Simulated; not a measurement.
# H4SSi2: interaction energy of a dimer with the counterpoise correction in Python

A script is to give the interaction energy of a dimer with the counterpoise correction; the system is H4SSi2. SMILES: [SiH2]1[SiH2]S1.

All numbers are computed with an electronic-structure code through its Python package. Level of theory: r2SCAN+D3(BJ)/def2-SVPD.

## (1) The system

Bond lengths: Si1–Si2 2.200 Å, Si1–S3 2.052 Å, Si2–S3 2.149 Å, Si1–H4 1.450 Å, Si1–H5 1.516 Å, Si2–H6 1.489 Å, Si2–H7 1.513 Å. Angles: Si1–Si2–S3 56.3°, Si1–Si2–H6 120.9°, Si1–Si2–H7 120.5°, S3–Si2–H6 110.5°, S3–Si2–H7 110.1°, H6–Si2–H7 117.8°, Si2–Si1–S3 60.6°, Si2–Si1–H4 119.2°, Si2–Si1–H5 121.5°, S3–Si1–H4 110.5°, S3–Si1–H5 112.1°, H4–Si1–H5 117.0°, Si1–S3–Si2 63.1°.

The script holds or builds the structure itself.

## (2) Script

Input file dimer_h4ssi2.py:

```python
# -*- coding: utf-8 -*-
import dft

BASIS = 'def2-SVPD'
XC = 'r2scan'
DISPERSION = 'd3bj'

FIRST = [
    ('Si', (-0.8773, -0.1618, -0.6504)),
    ('Si', (0.7797, 0.4797, 0.6464)),
    ('S', (0.4305, -1.5635, 0.0812)),
    ('H', (-2.1951, -0.3472, -0.0747)),
    ('H', (-0.796, -0.0367, -2.1592)),
    ('H', (0.5802, 0.6573, 2.1108)),
    ('H', (2.0783, 0.972, 0.0456)),
]
SECOND = [
    ('Si', (4.8077, 3.7679, 4.479)),
    ('Si', (3.0018, 3.3993, 3.2782)),
    ('S', (4.7511, 4.3943, 2.5259)),
    ('H', (4.8401, 4.906, 5.3768)),
    ('H', (5.8449, 2.6847, 4.702)),
    ('H', (1.8474, 4.3379, 3.3252)),
    ('H', (2.8086, 2.0769, 2.5686)),
]

def energy(atoms, ghosts=()):
    molecule = dft.Crystal.molecule()
    for symbol, xyz in atoms:
        molecule = molecule.atom(symbol, xyz)
    calc = (
        molecule.calculation()
        .basis(gaussian=BASIS)
        .functional(XC, dispersion=DISPERSION)
    )
    deck = calc.input()
    if ghosts:
        deck = deck.set(dft.key.basis.gaussian.ghost_atoms, [{'symbol': s, 'position_ang': list(xyz)} for s, xyz in ghosts])
    return dft.Session.from_dict(deck).plan().execute().report['free_energy_ev']

both = energy(FIRST + SECOND)
alone = energy(FIRST) + energy(SECOND)
ghosted = energy(FIRST, SECOND) + energy(SECOND, FIRST)
print(f'dimer {both:.6f} eV')
print(f'interaction, uncorrected   {(both - alone):8.3f} eV')
print(f'interaction, counterpoise  {(both - ghosted):8.3f} eV')
print(f'basis-set superposition    {(alone - ghosted):8.3f} eV')
```

## (3) The calls as engine input

The package turns the script's settings into the engine's input (first run):

```yaml
crystal:
  periodic: [false, false, false]
  atoms:
    - { symbol: Si, position_ang: [-0.8773, -0.1618, -0.6504] }
    - { symbol: Si, position_ang: [0.7797, 0.4797, 0.6464] }
    - { symbol: S, position_ang: [0.4305, -1.5635, 0.0812] }
    - { symbol: H, position_ang: [-2.1951, -0.3472, -0.0747] }
    - { symbol: H, position_ang: [-0.796, -0.0367, -2.1592] }
    - { symbol: H, position_ang: [0.5802, 0.6573, 2.1108] }
    - { symbol: H, position_ang: [2.0783, 0.972, 0.0456] }
    - { symbol: Si, position_ang: [4.8077, 3.7679, 4.479] }
    - { symbol: Si, position_ang: [3.0018, 3.3993, 3.2782] }
    - { symbol: S, position_ang: [4.7511, 4.3943, 2.5259] }
    - { symbol: H, position_ang: [4.8401, 4.906, 5.3768] }
    - { symbol: H, position_ang: [5.8449, 2.6847, 4.702] }
    - { symbol: H, position_ang: [1.8474, 4.3379, 3.3252] }
    - { symbol: H, position_ang: [2.8086, 2.0769, 2.5686] }
basis:
  gaussian:
    orbitals: def2-SVPD
hamiltonian:
  xc: r2scan
  dispersion: d3bj
```

## (4) The run

Launch:

```
> python dimer_h4ssi2.py
```

Standard output:

```text
DeckWarning: the engine holds no damping parameters fitted to this dispersion correction and functional, so the run takes those fitted to r2scan beside the three-body term, which d3bj leaves out (hamiltonian.dispersion, under Limitations)
dimer -53291.639848 eV
interaction, uncorrected     -0.041 eV
interaction, counterpoise    -0.018 eV
basis-set superposition       0.023 eV
```

(Warnings from the package without file and line.)

Run time: 61 s. Hardware: 1 thread of Arm Neoverse V2, shared host; peak memory 0.44 GiB.

## (5) Inputs of later runs

The engine's inputs for some of the other runs:

Run 3, against run 1:

```diff
@@ -4,7 +3,0 @@
-    - { symbol: Si, position_ang: [-0.8773, -0.1618, -0.6504] }
-    - { symbol: Si, position_ang: [0.7797, 0.4797, 0.6464] }
-    - { symbol: S, position_ang: [0.4305, -1.5635, 0.0812] }
-    - { symbol: H, position_ang: [-2.1951, -0.3472, -0.0747] }
-    - { symbol: H, position_ang: [-0.796, -0.0367, -2.1592] }
-    - { symbol: H, position_ang: [0.5802, 0.6573, 2.1108] }
-    - { symbol: H, position_ang: [2.0783, 0.972, 0.0456] }
```

Run 4, against run 1:

```diff
@@ -11,7 +10,0 @@
-    - { symbol: Si, position_ang: [4.8077, 3.7679, 4.479] }
-    - { symbol: Si, position_ang: [3.0018, 3.3993, 3.2782] }
-    - { symbol: S, position_ang: [4.7511, 4.3943, 2.5259] }
-    - { symbol: H, position_ang: [4.8401, 4.906, 5.3768] }
-    - { symbol: H, position_ang: [5.8449, 2.6847, 4.702] }
-    - { symbol: H, position_ang: [1.8474, 4.3379, 3.3252] }
-    - { symbol: H, position_ang: [2.8086, 2.0769, 2.5686] }
@@ -20,0 +14,8 @@
+    ghost_atoms:
+      - { symbol: Si, position_ang: [4.8077, 3.7679, 4.479] }
+      - { symbol: Si, position_ang: [3.0018, 3.3993, 3.2782] }
+      - { symbol: S, position_ang: [4.7511, 4.3943, 2.5259] }
+      - { symbol: H, position_ang: [4.8401, 4.906, 5.3768] }
+      - { symbol: H, position_ang: [5.8449, 2.6847, 4.702] }
+      - { symbol: H, position_ang: [1.8474, 4.3379, 3.3252] }
+      - { symbol: H, position_ang: [2.8086, 2.0769, 2.5686] }
```

Run 5, against run 1:

```diff
@@ -4,7 +3,0 @@
-    - { symbol: Si, position_ang: [-0.8773, -0.1618, -0.6504] }
-    - { symbol: Si, position_ang: [0.7797, 0.4797, 0.6464] }
-    - { symbol: S, position_ang: [0.4305, -1.5635, 0.0812] }
-    - { symbol: H, position_ang: [-2.1951, -0.3472, -0.0747] }
-    - { symbol: H, position_ang: [-0.796, -0.0367, -2.1592] }
-    - { symbol: H, position_ang: [0.5802, 0.6573, 2.1108] }
-    - { symbol: H, position_ang: [2.0783, 0.972, 0.0456] }
@@ -20,0 +14,8 @@
+    ghost_atoms:
+      - { symbol: Si, position_ang: [-0.8773, -0.1618, -0.6504] }
+      - { symbol: Si, position_ang: [0.7797, 0.4797, 0.6464] }
+      - { symbol: S, position_ang: [0.4305, -1.5635, 0.0812] }
+      - { symbol: H, position_ang: [-2.1951, -0.3472, -0.0747] }
+      - { symbol: H, position_ang: [-0.796, -0.0367, -2.1592] }
+      - { symbol: H, position_ang: [0.5802, 0.6573, 2.1108] }
+      - { symbol: H, position_ang: [2.0783, 0.972, 0.0456] }
```

## (6) The runs side by side

From the records of these 5 runs:

```csv
run,system,ghost atoms,energy (eV),SCF cycles,CPU time (s)
1,H8S2Si4,not set,-53291.6398,18,22
2,H4SSi2,not set,-26645.7994,17,5
3,H4SSi2,not set,-26645.7993,17,5
4,H4SSi2,a list of 7,-26645.8133,17,15
5,H4SSi2,a list of 7,-26645.8087,17,14
```

Totals carry meaning only in balanced differences at one level of theory.

## (7) Summary of results

| quantity | value |
| --- | --- |
| interaction energy, uncorrected | -0.041 eV |
| interaction energy, counterpoise | -0.018 eV |
| runs compared | 5 |

What this shows: The counterpoise correction takes away 56 % of the apparent binding. Uncorrected it is -0.041 eV, with the counterpoise correction -0.018 eV; the difference, 0.02 eV, is the superposition error. Reading the output:
- The dimer is a generated trial pose of unrelaxed monomers, not a minimum, so the figure is no binding energy, and the basis set is small.
- A dispersion term here runs with damping parameters fitted for another variant or functional.
